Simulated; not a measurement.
# ZnIn2O4: the cost of one run

Computed with an electronic-structure code (DFT PBE, scalar-relativistic, plane waves, PAW, unless a step's input says otherwise).

1 further run of the same task is left out (set aside as unsound or not needed). Runs told in other sessions of the task aren't counted.

## Step 1: Starting point

It takes space group Fd-3m (No. 227, cubic). Conventional cell: a = 9.045 Å, b = 9.045 Å, c = 9.045 Å, α = 90.00°, β = 90.00°, γ = 90.00°. Around Zn (site symmetry -43m) lie 4 O at 2.05 Å. Around In (site symmetry -3m) lie 6 O at 2.21 Å. O (site symmetry 3m) is surrounded by 1 Zn at 2.05 Å and 3 In at 2.21 Å.

Coordinates:

```
Zn In O
1.0
     0.00000    4.52231    4.52231
     4.52231    0.00000    4.52231
     4.52231    4.52231    0.00000
Zn In O
2 4 8
Direct
  0.25000 0.25000 0.25000
  0.00000 0.00000 0.00000
  0.62500 0.62500 0.12500
  0.62500 0.12500 0.62500
  0.12500 0.62500 0.62500
  0.62500 0.62500 0.62500
  0.38116 0.38116 0.38116
  0.85652 0.38116 0.38116
  0.38116 0.85652 0.38116
  0.38116 0.38116 0.85652
  0.86884 0.86884 0.39348
  0.86884 0.39348 0.86884
  0.86884 0.86884 0.86884
  0.39348 0.86884 0.86884
```

It goes back to an entry of the Materials Project, which need not be the stable form.

This cell was relaxed beforehand with the same method: volume 13.21 Å³/atom, gap on the mesh 1.19 eV.

Reference energy of this cell: -33570.0136 eV (14 atoms, 6×6×6 mesh, zero smearing).

## Step 2: Next cell: In and Zn exchanged on 1 pairs of sites drawn at random in a supercell of the crystal

In a supercell of the relaxed crystal with 28 atoms, 1 In and as many Zn trade places (12 % of the In sites); all atoms are shaken by 0.02 Å.

The cell holds 4 Zn, 8 In, 16 O: a = 6.396 Å, b = 6.396 Å, c = 9.045 Å, α = 90.00°, β = 90.00°, γ = 90.00°.

## Step 3: Relaxing on a coarse mesh

Cell and atoms move without symmetry, on a coarse mesh with loose thresholds.

File input.yaml:

```yaml
crystal:
  lattice:
    - [4.5223098186, 4.5223098186, 0.0]
    - [-4.5223098186, 4.5223098186, 0.0]
    - [0.0, 0.0, 9.0446196372]
  atoms:
    - { symbol: Zn, position: [0.5036928631, 0.9990165959, 0.247902437] }
    - { symbol: Zn, position: [0.9978867252, 0.50159881, 0.7510990382] }
    - { symbol: Zn, position: [0.4976454964, 0.5066669596, 0.5003694044] }
    - { symbol: In, position: [0.996475531, 0.9971819827, 0.999499808] }
    - { symbol: Zn, position: [0.7523353716, 0.0006994885, 0.6256373265] }
    - { symbol: In, position: [0.2494770042, 0.5006604905, 0.125386753] }
    - { symbol: In, position: [0.9995592043, 0.2496253016, 0.3749332654] }
    - { symbol: In, position: [0.5013751204, 0.7501365425, 0.8727898782] }
    - { symbol: In, position: [0.0037233328, 0.751068579, 0.3738372322] }
    - { symbol: In, position: [0.4996876547, 0.2548565328, 0.8734575123] }
    - { symbol: In, position: [0.2513038649, 0.9981833623, 0.6246427709] }
    - { symbol: In, position: [0.7497997231, 0.5022792374, 0.1242541378] }
    - { symbol: O, position: [0.7615707062, 0.9942548944, 0.3824681724] }
    - { symbol: O, position: [0.2573306402, 0.5039732969, 0.8804899086] }
    - { symbol: O, position: [0.9995083277, 0.2374433294, 0.6199015783] }
    - { symbol: O, position: [0.500513278, 0.7381953305, 0.119981048] }
    - { symbol: O, position: [0.0007022056, 0.7611890877, 0.6152056739] }
    - { symbol: O, position: [0.4945490025, 0.2643140788, 0.1196637157] }
    - { symbol: O, position: [0.2372182508, 0.0013001818, 0.3843027685] }
    - { symbol: O, position: [0.7370290103, 0.4957391724, 0.8788165205] }
    - { symbol: O, position: [0.2579042555, 0.9987035986, 0.8646535715] }
    - { symbol: O, position: [0.7641243163, 0.4954578798, 0.3719946858] }
    - { symbol: O, position: [0.5058413813, 0.2368152721, 0.629448712] }
    - { symbol: O, position: [0.9966329252, 0.7399227511, 0.1324710729] }
    - { symbol: O, position: [0.735150573, 0.0031498265, 0.8710410368] }
    - { symbol: O, position: [0.2389852625, 0.5023775297, 0.3697938045] }
    - { symbol: O, position: [0.5013445255, 0.7672177081, 0.6328057754] }
    - { symbol: O, position: [0.0082502851, 0.2621116233, 0.1349656586] }
  symmetry: { detect: false }
basis:
  ecutwfc: 420
kpoints:
  mp_grid: { grid: [2, 2, 2], shift: [0.5, 0.5, 0.5] }
hamiltonian:
  xc: pbe
scf:
  occupations: { method: gaussian, width: 0.1 }
  lower_state_search: "off"
output:
  forces: true
  stress: true
  eigenvalues: true
relax:
  adjacent_minimum: "off"
  f_tol: 0.04
  max_steps: 50
  cell: { stress_tol: 0.3 }
```

The run is started by

```bash
dft run input.yaml --threads 4 --pin off --max-ram 9216MiB --backend cpu --events-out ev --progress --plain --runs-dir out
```

Q: Estimate wall time and peak memory on 4 threads of Intel Xeon 6975P-C (Granite Rapids), shared host.

About 26 s, with a peak of 1.4 GiB.
